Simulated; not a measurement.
# Monolayer of HfS2, 3 atoms, biaxial strain +2.0 %

Wanted: energy and frontier levels of the defect-free cell (PBEsol, HSE06 and r²SCAN).

Program: an electronic-structure code, PAW, plane waves. These are calculated values, not measurements.

### Step 1. The system as built

3 atoms (1 Hf, 2 S); a = 3.669 Å, b = 3.669 Å, c = 18.000 Å, α = 90.00°, β = 90.00°, γ = 120.00°.

Steps to follow: (2) PBEsol relaxation at a 9×9×1 mesh, on 1 × NVIDIA H100 80GB HBM3 with 2 threads of AMD EPYC 7R13; (3) HSE06 single point at a 6×6×1 mesh, on 1 × NVIDIA H100 80GB HBM3 with 2 threads of AMD EPYC 7R13; (4) r²SCAN single point at a 6×6×1 mesh, on 1 × NVIDIA H100 80GB HBM3 with 2 threads of AMD EPYC 7R13.

### Step 2. Relaxing the atoms with PBEsol

Input file in.yaml:

```yaml
crystal:
  lattice:
    - [3.669095, 0.000000, 0.000000]
    - [-1.834548, 3.177530, 0.000000]
    - [0.000000, 0.000000, 18.000000]
  atoms:
    - { symbol: Hf, position: [0.000000, 0.000000, 0.500000] }
    - { symbol: S, position: [0.333333, 0.666667, 0.580315] }
    - { symbol: S, position: [0.666667, 0.333333, 0.419685] }
kpoints:
  mp_grid: { grid: [9, 9, 1] }
hamiltonian:
  xc: pbesol
scf:
  occupations: { method: fermi_dirac, width: 0.01 }
relax:
  f_tol: 0.03
  max_steps: 80
  escape_saddle: false
  adjacent_minimum: "off"
output:
  forces: true
  eigenvalues: true
  populations: true
  write_density: true
  write_potential: true
  elf: true
  volumetric_format: npy
```

Started as:

```console
dft run in.yaml --threads 2 --pin off --max-ram 20900MiB --runs-dir r --events-out ev --progress --plain --backend cuda --devices 0, --max-vram 18GiB
```

Output:

```text
Pseudopotentials: kind: paw
Functional definition: PBEsol
  exchange = pbesol_x
  correlation = pbesol_c
Crystal: 3 atoms, lattice volume = 209.856 Å³
Basis set: ecut = 420 eV, 4117 PW (Γ), exchange–correlation on 50×50×250 points (8 copies of the dense FFT grid, shifted against one another)
Bands: 23, of which v1, the nominal top of the filled ones, is band 19 counted from 1 (18 counted from 0)
Symmetry: 12 space group operations
Space group: P-3m1 (ITA 164), of the structure as read, at distance tolerance 5.9e-5 Å
k-points: 12 of 81
Non-local potential: Hf, projectors of the file, l = 0: 3, l = 1: 2, l = 2: 2, l = 3: 3
Non-local potential: S, projectors of the file, l = 0: 2, l = 1: 2, l = 2: 2
PAW form: soft (Blöchl's): semilocal exchange-correlation on the pseudo side does not see the compensation charge
PAW frozen core: Hf, regenerated for the run's functional, and the local potential with it (the file was generated under x = pbe(κ = 0.804, μ = 0.2195149727645171), c = pbe(β = 0.06672455060314922))
PAW frozen core: S, regenerated for the run's functional, and the local potential with it (the file was generated under x = pbe(κ = 0.804, μ = 0.2195149727645171), c = pbe(β = 0.06672455060314922))
PAW one-centre angular grid: Hf, 590 points (default); XC on 64 Gauss nodes
PAW one-centre angular grid: S, 110 points (default); XC on 64 Gauss nodes
Initial density: superposition of atomic densities (neutral atoms: chi_scale 0, normalization atom), corrected by the library's trained network
Initial wavefunctions: pseudopotential atomic-orbital guess
Functional: x = pbesol(κ = 0.804, μ = 0.12345679012345678), c = pbesol(β = 0.046)
SCF iter   1: F=—  HF=-17372.508989 eV  |F-HF|=—  |Δ(HF+E_count)|=         —  Δρ=3.31e-3  dr2=4.60e-2  ethr=1.77e-3  ⟨swp⟩=8.2  Hψ=1430  notcnv=0
preconditioner: auto → Resta (q_TF=auto, 2.052 Å⁻¹)  ε∞=2.5  [insulator: Δε(μ)=1.165 eV  Ē_g=11.570 eV  σ=0.010 eV  W_gap=1.00  n_scr=28 (ndim 8)  ℏωp=14.0 eV  f_vac=0.662  D(μ)=0.00/eV (n_scr^D=0)  ε∞_Penn≈2.5  vacuum switching on, ρ_ref=9.7e-3 e/Å³]
SCF iter   2: F=—  HF=-17372.499871 eV  |F-HF|=—  |Δ(HF+E_count)|=   9.12e-3  Δρ=8.95e-4  dr2=3.43e-3  ethr=1.21e-4  ⟨swp⟩=3.0  Hψ=597  notcnv=0
SCF iter   3: F=—  HF=-17372.499509 eV  |F-HF|=—  |Δ(HF+E_count)|=   3.62e-4  Δρ=5.05e-4  dr2=4.30e-4  ethr=9.04e-6  ⟨swp⟩=3.0  Hψ=532  notcnv=0
SCF iter   4: F=—  HF=-17372.499780 eV  |F-HF|=—  |Δ(HF+E_count)|=   2.71e-4  Δρ=2.01e-4  dr2=6.68e-5  ethr=1.13e-6  ⟨swp⟩=2.1  Hψ=504  notcnv=0
iter 5 did not close the SCF: its close was put off for the readings that it lacked (scf_convergence_deferred on its scf_iter line)
SCF iter   5: F=-17372.499880 eV  HF=-17372.499877 eV  |F-HF|=2.85e-6  |Δ(HF+E_count)|=   9.70e-5  Δρ=4.87e-5  dr2=4.47e-6  ethr=1.76e-7  ⟨swp⟩=2.4  Hψ=530  notcnv=0
SCF iter   6: F=-17372.499881 eV  HF=-17372.499880 eV  |F-HF|=6.97e-7  |Δ(HF+E_count)|=   3.02e-6  Δρ=1.35e-5  dr2=2.86e-7  ethr=1.18e-8  ⟨swp⟩=11.5  Hψ=2724  notcnv=0
SCF 1 converged in 6 iterations: F = -17372.499881 eV  dr2 = 2.86e-7
relax step   1: F+E_penalty+E_count = -17372.49988107 eV  Δ(F+E_penalty+E_count) = +0.000e0 eV  max|allowed force component| = 3.776e-1 eV/Å  Δτ_max = 0.0000 Å  (6 SCF iters, dr2 threshold 2.25e-5 eV, accepted)
Initial density: handed on by an earlier stage of this run
Initial wavefunctions: those handed on with the density
iter 1 solved again at ethr=1.02e-4 eV; its pass at ethr=3.10e-3 eV (dr2=3.87e-2 eV) is discarded
SCF iter   1: F=—  HF=-17372.503946 eV  |F-HF|=—  |Δ(HF+E_count)|=         —  Δρ=2.38e-3  dr2=4.18e-2  ethr=1.02e-4  ⟨swp⟩=2.0  Hψ=1150  notcnv=0
preconditioner: auto → Resta (q_TF=auto, 2.052 Å⁻¹)  ε∞=2.5  [insulator: Δε(μ)=1.431 eV  Ē_g=11.653 eV  σ=0.010 eV  W_gap=1.00  n_scr=28 (ndim 8)  ℏωp=14.0 eV  f_vac=0.669  D(μ)=0.00/eV (n_scr^D=0)  ε∞_Penn≈2.5  vacuum switching on, ρ_ref=9.8e-3 e/Å³]
SCF iter   2: F=—  HF=-17372.495041 eV  |F-HF|=—  |Δ(HF+E_count)|=   8.90e-3  Δρ=9.59e-4  dr2=2.80e-3  ethr=1.02e-4  ⟨swp⟩=3.0  Hψ=437  notcnv=0
SCF iter   3: F=—  HF=-17372.494178 eV  |F-HF|=—  |Δ(HF+E_count)|=   8.64e-4  Δρ=4.52e-4  dr2=5.43e-4  ethr=7.37e-6  ⟨swp⟩=2.9  Hψ=522  notcnv=0
SCF iter   4: F=—  HF=-17372.494057 eV  |F-HF|=—  |Δ(HF+E_count)|=   1.21e-4  Δρ=1.92e-4  dr2=8.49e-5  ethr=1.43e-6  ⟨swp⟩=2.0  Hψ=447  notcnv=0
iter 5 did not close the SCF: its close was put off until two iterations running show no level that it waits for move by more than its bar (scf_convergence_deferred on its scf_iter line)
SCF iter   5: F=-17372.494029 eV  HF=-17372.494029 eV  |F-HF|=3.66e-7  |Δ(HF+E_count)|=   2.78e-5  Δρ=5.51e-5  dr2=6.66e-6  ethr=2.34e-8  ⟨swp⟩=12.7  Hψ=3260  notcnv=0
SCF iter   6: F=-17372.494030 eV  HF=-17372.494029 eV  |F-HF|=1.61e-7  |Δ(HF+E_count)|=   7.89e-7  Δρ=1.05e-5  dr2=2.90e-7  ethr=1.75e-8  ⟨swp⟩=11.2  Hψ=2918  notcnv=0
SCF 2 converged in 6 iterations: F = -17372.494030 eV  dr2 = 2.90e-7
relax step   2: F+E_penalty+E_count = -17372.49402964 eV  Δ(F+E_penalty+E_count) = +5.851e-3 eV  max|allowed force component| = 4.652e-1 eV/Å  Δτ_max = 0.0738 Å  (6 SCF iters, dr2 threshold 8.91e-6 eV, rejected (line search))
SCF iter   1: F=—  HF=-17372.515407 eV  |F-HF|=—  |Δ(HF+E_count)|=         —  Δρ=1.27e-3  dr2=1.23e-2  ethr=2.99e-4  ⟨swp⟩=3.1  Hψ=637  notcnv=0
preconditioner: auto → Resta (q_TF=auto, 2.052 Å⁻¹)  ε∞=2.5  [insulator: Δε(μ)=1.397 eV  Ē_g=11.617 eV  σ=0.010 eV  W_gap=1.00  n_scr=28 (ndim 8)  ℏωp=14.0 eV  f_vac=0.665  D(μ)=0.00/eV (n_scr^D=0)  ε∞_Penn≈2.5  vacuum switching on, ρ_ref=9.8e-3 e/Å³]
SCF iter   2: F=—  HF=-17372.512953 eV  |F-HF|=—  |Δ(HF+E_count)|=   2.45e-3  Δρ=5.18e-4  dr2=9.20e-4  ethr=3.24e-5  ⟨swp⟩=3.0  Hψ=521  notcnv=0
SCF iter   3: F=—  HF=-17372.512730 eV  |F-HF|=—  |Δ(HF+E_count)|=   2.22e-4  Δρ=2.40e-4  dr2=1.43e-4  ethr=2.42e-6  ⟨swp⟩=2.0  Hψ=502  notcnv=0
SCF iter   4: F=—  HF=-17372.512725 eV  |F-HF|=—  |Δ(HF+E_count)|=   5.71e-6  Δρ=9.33e-5  dr2=1.79e-5  ethr=3.76e-7  ⟨swp⟩=2.0  Hψ=449  notcnv=0
SCF iter   5: F=—  HF=-17372.512608 eV  |F-HF|=—  |Δ(HF+E_count)|=   1.17e-4  Δρ=2.64e-5  dr2=1.50e-6  ethr=4.70e-8  ⟨swp⟩=2.1  Hψ=472  notcnv=0
iter 6 did not close the SCF: its close was put off until two iterations running show no level that it waits for move by more than its bar (scf_convergence_deferred on its scf_iter line)
SCF iter   6: F=-17372.512608 eV  HF=-17372.512608 eV  |F-HF|=3.98e-8  |Δ(HF+E_count)|=   2.34e-7  Δρ=5.95e-6  dr2=7.79e-8  ethr=2.63e-10  ⟨swp⟩=11.8  Hψ=2926  notcnv=0
SCF iter   7: F=-17372.512608 eV  HF=-17372.512608 eV  |F-HF|=6.77e-10  |Δ(HF+E_count)|=   4.68e-8  Δρ=1.19e-6  dr2=2.49e-9  ethr=2.05e-10  ⟨swp⟩=7.3  Hψ=2076  notcnv=0
SCF 3 converged in 7 iterations: F = -17372.512608 eV  dr2 = 2.49e-9
relax step   3: F+E_penalty+E_count = -17372.51260842 eV  Δ(F+E_penalty+E_count) = -1.273e-2 eV  max|allowed force component| = 1.928e-2 eV/Å  Δτ_max = 0.0353 Å  (7 SCF iters, accepted)
SCF converged after 7 iterations
Free energy (F): -17372.512608 eV
Harris-Foulkes:  -17372.512608 eV  (|F-HF|=6.77e-10)
Internal energy: -17372.512608 eV  (E = F + TS)
E sigma→0 (E₀):  -17372.512608 eV
Fermi energy:    -0.896849 eV
--- Per-component energies (eV) ---
  E_band       = -606.081059
  E_kinetic    = 633.265914
  E_local      = -28916.179062  (includes V_loc(G=0)·N_el)
  E_nonlocal   = -1181.027939
  E_hartree    = 13942.462096
  E_xc         = -488.947866
  E_vxc        = -439.322605  (∫ρ·V_xc dr)
  E_paw        = -7974.575967  (= ΣΔE_a)
  E_vpaw       = 1412.265946  (= ΣTr[D̂ρ^β])
  E_aug_tail   = 0.000002  (compensation charges beyond the density's cutoff)
  E_ewald      = 6611.115224
  E_core_change = 1.374990  (= ΣΔE_core)
  E_smearing   = -0.000000  (= −TS)
  E_closure    = 0.000000  (closes the sum)
  Σ components = -17372.512608   (vs F -17372.512608, Δ=0.00e0)
--- Forces (eV/Å), atoms counted from 1 ---
  atom   1  Hf     0.00000000    -0.00000000     0.00000000
  atom   2  S      0.00000000     0.00000000     0.01928462
  atom   3  S      0.00000000    -0.00000000    -0.01928462
  max |Σ_I F_I| component: 9.25e-18 eV/Å
--- Band table (eV; the first three rows and the last of 12) ---
  k-point 0: bands = ["-63.4302", "-32.1211", "-32.0086", "-32.0086", "-14.3619", "-13.5680", "-13.3983", "-13.3774", "-13.3774", "-13.3719", "-13.3719", "-13.3549", "-12.6880", "-5.5355", "-4.3026", "-4.3026", "-2.3214", "-1.5763", "-1.5763", "0.4235", "0.4235", "1.2929", "3.8037"]
  k-point 1: bands = ["-63.4295", "-32.1171", "-32.0299", "-32.0134", "-14.2294", "-13.5565", "-13.3972", "-13.3759", "-13.3740", "-13.3722", "-13.3687", "-13.3575", "-12.7146", "-5.3879", "-4.5439", "-4.2242", "-2.4005", "-2.0685", "-1.9056", "0.4483", "0.8428", "1.5760", "3.5605"]
  k-point 2: bands = ["-63.4279", "-32.1071", "-32.0829", "-32.0254", "-13.8957", "-13.5236", "-13.3943", "-13.3771", "-13.3737", "-13.3716", "-13.3634", "-13.3290", "-12.7813", "-5.1129", "-4.8232", "-4.0567", "-3.6813", "-2.3995", "-1.9195", "0.1953", "1.5505", "2.0549", "3.3585"]
  k-point 11: bands = ["-63.4239", "-32.1320", "-32.1320", "-32.0822", "-13.4609", "-13.4609", "-13.3885", "-13.3797", "-13.3797", "-13.3793", "-13.3604", "-12.8033", "-12.8033", "-5.3218", "-4.9922", "-4.9922", "-3.3274", "-3.3274", "-3.2708", "1.0631", "2.0693", "2.0693", "4.3448"]
--- Relaxed structure (3 steps of the walk, 2 accepted, 0 SCFs on fresh bases) ---
  F+E_penalty+E_count = -17372.51260842 eV   max|allowed force component| = 1.928e-2 eV/Å
  atoms:
    - { symbol: Hf, position: [2.2547774633547383e-34, 1.0101818074913577e-34, 0.5] }
    - { symbol: S, position: [0.3333333333333333, 0.6666666666666664, 0.5783523603204818] }
    - { symbol: S, position: [0.6666666666666667, 0.3333333333333332, 0.42164763967951807] }
--- Löwdin populations: 3 sites ---
  site symbol       q [e]
     0     Hf     25.2502
     1      S      6.3007
     2      S      6.3007
  spilling = 0.003906 (of n_electrons = 38.000000)
```

Run time: 2.9 s. Hardware: 1 × NVIDIA H100 80GB HBM3 with 2 threads of AMD EPYC 7R13, shared host; peak host memory 1.3 GiB.

Recorded steps of the relaxation:

```tsv
accepted step	energy change (eV)	largest force component (eV/Å)	SCF cycles
1	0.000	0.378	6
2	-0.013	0.019	7
```

Top filled level -1.576 eV, lowest empty level -0.206 eV: 1.37 eV apart at a 9×9×1 mesh.

The top filled level lies 6.45 eV and the lowest empty level 5.08 eV below the vacuum level.

Density in a lattice plane of the grid's cell (edges 3.67 and 18.00 Å, at 0.000 of the third edge), which holds Hf.

Ten even steps from ' ' (0.00 e/Å³) to '@' (35.47 e/Å³):
```
            
            
            
            
            
            
            
            
            
@@::      ::
            
            
            
            
            
            
            
            
            
            
```
Columns run along the first of these edges and rows up along the second, over one cell in 6 and 20 even steps from the bottom left corner. Atoms in the plane (fractional): Hf at (0.00, 0.50).

ELF in the same plane.

Values, 12 rows by 6 columns:
```
0.00 0.00 0.00 0.00 0.00 0.00
0.00 0.00 0.00 0.00 0.00 0.00
0.00 0.00 0.00 0.00 0.00 0.00
0.00 0.02 0.14 0.28 0.14 0.02
0.05 0.22 0.72 0.78 0.72 0.22
0.75 0.77 0.10 0.22 0.10 0.77
0.05 0.22 0.72 0.78 0.72 0.22
0.00 0.02 0.14 0.28 0.14 0.02
0.00 0.00 0.00 0.00 0.00 0.00
0.00 0.00 0.00 0.00 0.00 0.00
0.00 0.00 0.00 0.00 0.00 0.00
0.00 0.00 0.00 0.00 0.00 0.00
```
Columns run along the first of these edges and rows up along the second, over one cell in 6 and 12 even steps from the bottom left corner. Atoms in the plane (fractional): Hf at (0.00, 0.50).

Both are smooth fields of the valence electrons: close to the nuclei they are not physical.

Outside the cores ELF peaks at 0.91 beside S, off the lines to its neighbours, 1.0 Å from S.

(Continued in part 2 of 2.)
